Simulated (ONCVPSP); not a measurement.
# An ONCV potential for titanium, from input to tests

Do these settings give a usable potential? It is generated, then checked for transferability, scattering, ghosts and hardness.

The numbers are computed with ONCVPSP 4.0.1.1 (patched build) (PBE, scalar-relativistic, spin-unpolarised reference atom).

## 1. The design

The settings as typed:

- element: titanium (Ti, Z = 22)
- type: optimised norm-conserving Vanderbilt (ONCV)
- frozen core: [Ne] 3s2
- valence charge: 10
- reference configuration: 3p6 3d2 4s2
- partial waves: 4s: rc 2.30 bohr, ncon 5, nbas 9, qcut 2.5 1/bohr, 1 projector; 3p: rc 1.60 bohr, ncon 4, nbas 9, qcut 9.3 1/bohr, 1 projector; 3d: rc 2.45 bohr, ncon 5, nbas 9, qcut 5.1 1/bohr, 3 projectors, debl 2.8 Ha
- local potential: polynomial inside 1.40 bohr (lpopt 3, dvloc0 0 Ha)
- core correction: Teter function fitted to the true core (icmod 2), fcfact 0.3

The outer shells as boxes (Hund's rule for the drawing; the calculation is spin-unpolarised):

```
[Ne] core
3s [↑↓]
3p [↑↓][↑↓][↑↓]
3d [↑ ][↑ ][  ][  ][  ]
4s [↑↓]
```

An earlier all-electron run gives the scale for the radii.

All-electron outer shells of the reference configuration (PBE, scalar-relativistic, ld1.x):

```csv
shell,level (eV),outermost node (bohr),outermost maximum (bohr)
3s,-62.63,0.40,0.87
3p,-38.86,0.37,0.90
4s,-4.47,1.24,2.92
3d,-4.26,–,0.98
4p,-1.47,1.39,3.80
```

## 2. Generating the potential

The input, Ti.dat:

```
# ATOM AND REFERENCE CONFIGURATION
# atsym  z   nc   nv     iexc    psfile
  Ti 22.00    4    3        4      upf
#
#   n    l    f
    1    0    2.00
    2    0    2.00
    2    1    6.00
    3    0    2.00
    3    1    6.00
    3    2    2.00
    4    0    2.00
#
# PSEUDOPOTENTIAL AND OPTIMIZATION
# lmax
    2
#
#   l,   rc,      ep,       ncon, nbas, qcut
    0    2.30    0.00    5    9    2.50
    1    1.60    0.00    4    9    9.30
    2    2.45    0.00    5    9    5.10
#
# LOCAL POTENTIAL
# lloc, lpopt,  rc(5),   dvloc0
    4    3    1.40    0.00
#
# VANDERBILT-KLEINMAN-BYLANDER PROJECTORs
# l, nproj, debl
    0    1    2.80
    1    1    1.60
    2    3    2.80
#
# MODEL CORE CHARGE
# icmod, fcfact, rcfact
    2    0.30    1.10
#
# LOG DERIVATIVE ANALYSIS
# epsh1, epsh2, depsh
   -3.00    5.00    0.02
#
# OUTPUT GRID
# rlmax, drl
    6.00    0.01
#
# TEST CONFIGURATIONS
# ncnf
    4
# nvcnf
#   n    l    f
    3
    3    1    6.00
    3    2    2.00
    4    0    1.00
#
    3
    3    1    6.00
    3    2    2.00
    4    0    0.00
#
    3
    3    1    6.00
    3    2    1.00
    4    0    0.00
#
    3
    3    1    6.00
    3    2    1.00
    4    0    2.00
#
```

Run with:

```
$ oncvpsp.x < Ti.dat > Ti.out
```

Output in Ti.out (without the consistency checks and plot data):

```text
ONCVPSP  (Optimized Norm-Conservinng Vanderbilt PSeudopotential)
scalar-relativistic version 4.0.1.1, modified

#   n    l    f        energy (Ha)
    1    0    2.00    -1.7892815E+02
    2    0    2.00    -1.9732061E+01
    2    1    6.00    -1.6326222E+01
    3    0    2.00    -2.3017400E+00
    3    1    6.00    -1.4281096E+00
    3    2    2.00    -1.5651097E-01
    4    0    2.00    -1.6415853E-01

Reference configufation results
  iterations    22
  all-electron total energy (Ha)   -8.53564434D+02

Begin loop to  construct optimized pseudo wave functions
and semi-local pseudopoentials for all angular momenta

Calculating optimized projector #   1

 for l=   0

    Fraction of norm inside rc  0.164433
    Optimizing pswf for qcut=   2.51 a_B^-1,  ecut=   3.14 Ha
    Residual kinetic energy error=  1.88D-03 Ha

    Energy error per electron        Cutoff
         Ha          eV             Ha
         0.01000     0.27211        1.40
         0.00100     0.02721       12.61
         0.00010     0.00272       39.51
         0.00001     0.00027       45.43

Calculating optimized projector #   1

 for l=   1

    Fraction of norm inside rc  0.877260
    Optimizing pswf for qcut=   9.29 a_B^-1,  ecut=  43.14 Ha
    Residual kinetic energy error=  1.92D-09 Ha

    Energy error per electron        Cutoff
         Ha          eV             Ha
         0.01000     0.27211       15.76
         0.00100     0.02721       21.21
         0.00010     0.00272       25.76
         0.00001     0.00027       30.02

   Wellstate for l =  2  n =  6
     eigenvalue =   2.6435
     asymptotic potential =   3.1435
     half-point radius =  4.4377

   Wellstate for l =  2  n =  7
     eigenvalue =   5.4435
     asymptotic potential =   5.9435
     half-point radius =  3.8897

Calculating optimized projector #   1

 for l=   2

    Fraction of norm inside rc  0.839777
    Optimizing pswf for qcut=   5.10 a_B^-1,  ecut=  13.02 Ha
    Residual kinetic energy error=  2.52D-03 Ha

    Energy error per electron        Cutoff
         Ha          eV             Ha
         0.01000     0.27211       11.34
         0.00100     0.02721       20.42
         0.00010     0.00272       46.64
         0.00001     0.00027       52.46

Calculating optimized projector #   2

 for l=   2

    Fraction of norm inside rc  0.204506
    Optimizing pswf for qcut=   5.10 a_B^-1,  ecut=  13.02 Ha
    Residual kinetic energy error=  5.36D-02 Ha

    Energy error per electron        Cutoff
         Ha          eV             Ha
         0.01000     0.27211       25.47
         0.00100     0.02721       58.07
         0.00010     0.00272       64.89
         0.00001     0.00027       71.67

Calculating optimized projector #   3

 for l=   2

    Fraction of norm inside rc  0.201193
    Optimizing pswf for qcut=   5.10 a_B^-1,  ecut=  13.02 Ha
    Residual kinetic energy error=  3.87D-01 Ha

    Energy error per electron        Cutoff
         Ha          eV             Ha
         0.01000     0.27211       29.36
         0.00100     0.02721       66.24
         0.00010     0.00272       75.67
         0.00001     0.00027       81.51

Construct Vanderbilt / Kleinmman-Bylander projectors

B matrix Hermiticity error, ll=   2
   1   2    8.4737E-05
   1   3   -1.7835E-04
   2   3    1.1767E-04

  Orthonormal projector coefficients -6.4200E+00 -3.8656E+00 -1.2930E+00

Model core correction analysis
  based on d2Exc/dn_idn_j

d2excae - all-electron derivatives

   -3.620794D-02   -2.459337D-02   -2.708927D-03
   -2.459372D-02   -2.265123D-02   -9.771140D-03
   -2.708309D-03   -9.768160D-03   -2.960987D-02

d2excps - pseudofunction derivatives with no core correction

   -4.608740D-02   -2.598180D-02   -2.484300D-03
   -2.598117D-02   -3.064269D-02   -1.049693D-02
   -2.483703D-03   -1.049396D-02   -2.966364D-02

rms 2nd derivative error    4.300868E-03

amplitude prefactor, scale prefactor
    0.9960    2.4465

d2excps - pseudofunction derivatives with core correction

   -3.706678D-02   -2.285104D-02   -2.356711D-03
   -2.285052D-02   -2.804710D-02   -1.028161D-02
   -2.356144D-03   -1.027852D-02   -2.952143D-02

rms 2nd derivative error    2.019472E-03

Pseudoatom total energy  -37.400680

Diagnostic tests using Vanderbilt-Kleinman-Bylander pseudopotentials
  1 or more projectors used as specified by nproj input data

   l    rcore       rmatch      e in        delta e   norm test  slope test

   0   2.3059834   2.3759980  -0.1641585   0.0000001   1.0000018   0.9999989

   1   1.6009558   1.6495643  -1.4281096  -0.0000034   0.9999954   1.0000036

   2   2.4628273   2.5376041  -0.1565110  -0.0000003   1.0000003   1.0000037
   2   2.4628273   2.5376041   2.6434890   0.0000001   1.0001032   1.0001032
   2   2.4628273   2.5376041   5.4434890   0.0000794   1.0001364   1.0001364

 Testing for bound ghosts
   n   l    E NL Schr. Eq   E Basis Diag.   E Cutoff

       0                       -1.172679     48.79  WARNING - GHOST(-)
   1   0       -0.164158       -0.152766     48.79

   2   1       -1.428113       -1.428083    118.42

   3   2       -0.156511       -0.156077     91.43

 Testing for highly-localized positive-energy ghosts
       l    <radius>/rc     E Basis Diag.   E Cutoff

Test configuration 0

   n   l     f        eae           eps        diff
   1   0  2.0000 -178.92814636
   2   0  2.0000  -19.73206107
   2   1  6.0000  -16.32622220
   3   0  2.0000   -2.30174004
   3   1  6.0000   -1.42810959   -1.42811300   -3.41D-06
   3   2  2.0000   -0.15651097   -0.15651123   -2.51D-07
   4   0  2.0000   -0.16415853   -0.16415841    1.15D-07

    Total energies and differences
      AE_ref= -8.53564434D+02  AE_tst= -8.53564434D+02  dif=  0.00D+00
      PS_ref= -3.74006796D+01  PS_tst= -3.74006796D+01  dif= -1.21D-13
      PSP excitation error=  1.21D-13

Test configuration 1

   n   l     f        eae           eps        diff
   1   0  2.0000 -179.19977875
   2   0  2.0000  -19.99822907
   2   1  6.0000  -16.59286259
   3   0  2.0000   -2.56945398
   3   1  6.0000   -1.69605428   -1.69499418    1.06D-03
   3   2  2.0000   -0.41776036   -0.41827143   -5.11D-04
   4   0  1.0000   -0.38038938   -0.38038511    4.28D-06

    Total energies and differences
      AE_ref= -8.53564434D+02  AE_tst= -8.53294436D+02  dif=  2.70D-01
      PS_ref= -3.74006796D+01  PS_tst= -3.71306636D+01  dif=  2.70D-01
      PSP excitation error= -1.77D-05

Test configuration 2

   n   l     f        eae           eps        diff
   1   0  2.0000 -179.52514372
   2   0  2.0000  -20.31618171
   2   1  6.0000  -16.91144416
   3   0  2.0000   -2.88664728
   3   1  6.0000   -2.01257144   -2.00931866    3.25D-03
   3   2  2.0000   -0.72322626   -0.72374994   -5.24D-04

    Total energies and differences
      AE_ref= -8.53564434D+02  AE_tst= -8.52795674D+02  dif=  7.69D-01
      PS_ref= -3.74006796D+01  PS_tst= -3.66319228D+01  dif=  7.69D-01
      PSP excitation error=  3.00D-06

Test configuration 3

psatom: WARNING lschvkbb convergence error n,l,iter=   1   0  32
ea(ii),et,emin,emax -5.819219E-01 -6.024023E-01 -6.024023E-01 -6.024023E-01
run_config: WARNING for fully non-local PS atom, stg. 1
 WARNING no output for configuration 4

Test configuration 4

psatom: WARNING lschvkbb convergence error n,l,iter=   1   0  52
ea(ii),et,emin,emax -4.264909E-01 -4.332336E-01 -4.332336E-01 -4.332336E-01
run_config: WARNING for fully non-local PS atom, stg. 1
 WARNING no output for configuration 5
```

Run time: 4.6 s. Hardware: 1 thread of Neoverse-N1, shared host.

Partial waves on a coarse radial grid (AE all-electron, PS pseudo):

```
r (bohr)    3p AE   3p PS    4s AE   4s PS
   0.123  -0.4686  0.0542   0.0663  0.0076
   0.245  -0.4269  0.2019   0.1489  0.0188
   0.368  -0.0033  0.4096   0.0281  0.0342
   0.490   0.4391  0.6282  -0.1226  0.0510
   0.613   0.7673  0.8183  -0.2242  0.0677
   0.735   0.9554  0.9481  -0.2595  0.0851
   0.858   1.0291  1.0094  -0.2396  0.1072
   0.980   1.0211  1.0066  -0.1820  0.1361
   1.103   0.9623  0.9553  -0.1021  0.1705
   1.225   0.8770  0.8746  -0.0133  0.2051
   1.348   0.7796  0.7791   0.0774  0.2370
   1.470   0.6818  0.6818   0.1633  0.2667
   1.593   0.5880  0.5880   0.2427  0.2991
   1.715   0.5029  0.5029   0.3129  0.3376
   1.838   0.4263  0.4263   0.3743  0.3821
   1.960   0.3597  0.3597   0.4262  0.4277
   2.083   0.3017  0.3017   0.4697  0.4699
   2.205   0.2525  0.2525   0.5049  0.5049
   2.328   0.2105  0.2105   0.5331  0.5331
   2.450   0.1753  0.1753   0.5545  0.5545
   2.573   0.1455  0.1455   0.5701  0.5701
   2.695   0.1207  0.1207   0.5803  0.5803
   2.818   0.0999  0.0999   0.5858  0.5858
   2.940   0.0827  0.0827   0.5871  0.5871
   3.063   0.0682  0.0682   0.5847  0.5847
   3.185   0.0563  0.0563   0.5792  0.5792
```

Densities times 4π (e/bohr³); a dash where the program caps the true core:

```
r (bohr)  pseudo valence  true core  model core
   0.123           1.176          –          11
   0.368           7.545          –       9.171
   0.613           11.22      9.784       6.335
   0.858           9.349      3.639       3.574
   1.103           5.697      1.606       1.603
   1.348           2.945     0.6012       0.545
   1.593           1.371     0.2056      0.1279
   1.838          0.6349    0.06729     0.01637
   2.083          0.3469    0.02159   0.0003628
   2.328          0.2267   0.006878   0.0001922
   2.573          0.1635   0.002189   0.0001439
   2.818          0.1237  0.0006978   6.346e-06
   3.063         0.09534   0.000223    7.81e-06
```

## 3. Transferability, from the output's test configurations

2 tests gave no usable energy difference (3p6 3d1 4s0; 3p6 3d1 4s2).

Energies count from the reference configuration 3p6 3d2 4s2; the error is all-electron less pseudo.

| valence configuration | charge | ΔE all-electron (eV) | error AE − PS (meV) |
| --- | --- | --- | --- |
| 3p6 3d2 4s1 | +1 | 7.347 | -0.5 |
| 3p6 3d2 4s0 | +2 | 20.919 | +0.1 |

## 4. Scattering by logarithmic derivatives

Taken from the files of the generation run. The phase is arctan(r·R′/R) of the radial function R, unwrapped, with energies in Ha. A pole is an energy at which the radial function vanishes at the test radius. The pseudo phase is shifted by a multiple of π to meet the all-electron one at the reference energy. Levels narrower than the energy grid can be missing from the poles. The last column is the largest difference on the grid between −0.5 and +0.5 Ha.

| channel | radius (bohr) | reference (Ha) | poles AE | poles PS | window around the reference with phases within 0.05 rad (Ha) | largest difference near zero (rad) |
| --- | --- | --- | --- | --- | --- | --- |
| s | 2.33 | -0.16 | -2.27, 1.86 | -1.16, 1.52 | -1.0 to 1.5 | 0.008 |
| p | 1.62 | -1.43 | -0.79 | -0.79 | below 2.0 | 0.002 |
| d | 2.49 | -0.16 | 0.01, 2.59 | 0.01, 2.59 | the whole range | 0.003 |

Phases (rad) along the scan:

```
E (Ha)    s AE    s PS    p AE    p PS
 -2.98   1.308   1.331   1.012   1.011
 -2.54   1.196   1.301   0.768   0.767
 -2.10  -1.768   1.256   0.063   0.061
 -1.66  -1.884   1.181  -0.983  -0.983
 -1.22  -1.996   0.568  -1.398  -1.398
 -0.78  -2.211  -2.194  -1.574  -1.574
 -0.34  -2.817  -2.817  -1.684  -1.685
  0.10  -3.901  -3.905  -1.776  -1.777
  0.54  -4.370  -4.384  -1.873  -1.876
  0.98  -4.549  -4.574  -2.001  -2.008
  1.42  -4.646  -4.688  -2.204  -2.219
  1.86  -4.712  -4.793  -2.581  -2.618
  2.30  -4.770  -4.965  -3.235  -3.297
  2.74  -4.834  -5.764  -3.841  -3.886
  3.18  -4.924  -7.398  -4.168  -4.195
  3.62  -5.108  -7.655  -4.341  -4.359
  4.06  -5.776  -7.746  -4.444  -4.458
  4.50  -7.159  -7.798  -4.513  -4.524
  4.94  -7.540  -7.835  -4.563  -4.573
```

## 5. Plane-wave cutoff and ghosts

Read off the output, the cutoffs (Ha) at which the residual kinetic energy of the hardest occupied pseudo-wave falls to 1 and 0.1 mHa per electron: 21 Ha and 47 Ha.

The program's own ghost test: GHOST(-) flagged for s at -31.9 eV; no localised positive-energy state flagged.

Cutoff (Ha) at which the first wave of each channel reaches a given error (Ha per electron):

```
  error     s     p     d
1.0e-02   1.4  15.8  11.3
3.2e-03   2.3  18.4  12.9
1.0e-03  12.6  21.2  20.4
3.2e-04  34.5  23.5  41.7
1.0e-04  39.5  25.8  46.6
3.2e-05  42.6  28.0  50.0
1.0e-05  45.4  30.0  52.5
```

## 6. Outcome

```
                                                quantity                                         value
  cutoffs for 1 and 0.1 mHa per electron, occupied waves                               21 Ha and 47 Ha
                                            bound ghosts                                s at -31.91 eV
                                          GHOST(+) flags                            none at low energy
                            largest test error (AE − PS)  -0.5 meV, for 3p6 3d2 4s1 (2 tests unsolved)
largest phase difference near zero energy, channels read                                     0.008 rad
 rms error of d²Exc/dn², without and with the model core                             4.30 and 2.02 mHa
```

**Reading.** It has a bound ghost (s), a state that the atom doesn't have, and that rules the file out. By total energies transferability is very good where solved: the largest error is 0.5 meV on 7.3 eV, for 3p6 3d2 4s1. Atomic tests can pass in spite of a ghost, since they solve only for the levels asked. Of the tests 2 gave no usable energy difference, which is a warning in itself. It counts as of middling hardness, with 21 Ha needed at the looser tolerance. Near zero energy the phases of the channels with partial waves agree within 0.008 rad. These are tests on the free atom; a crystal test is still owed.
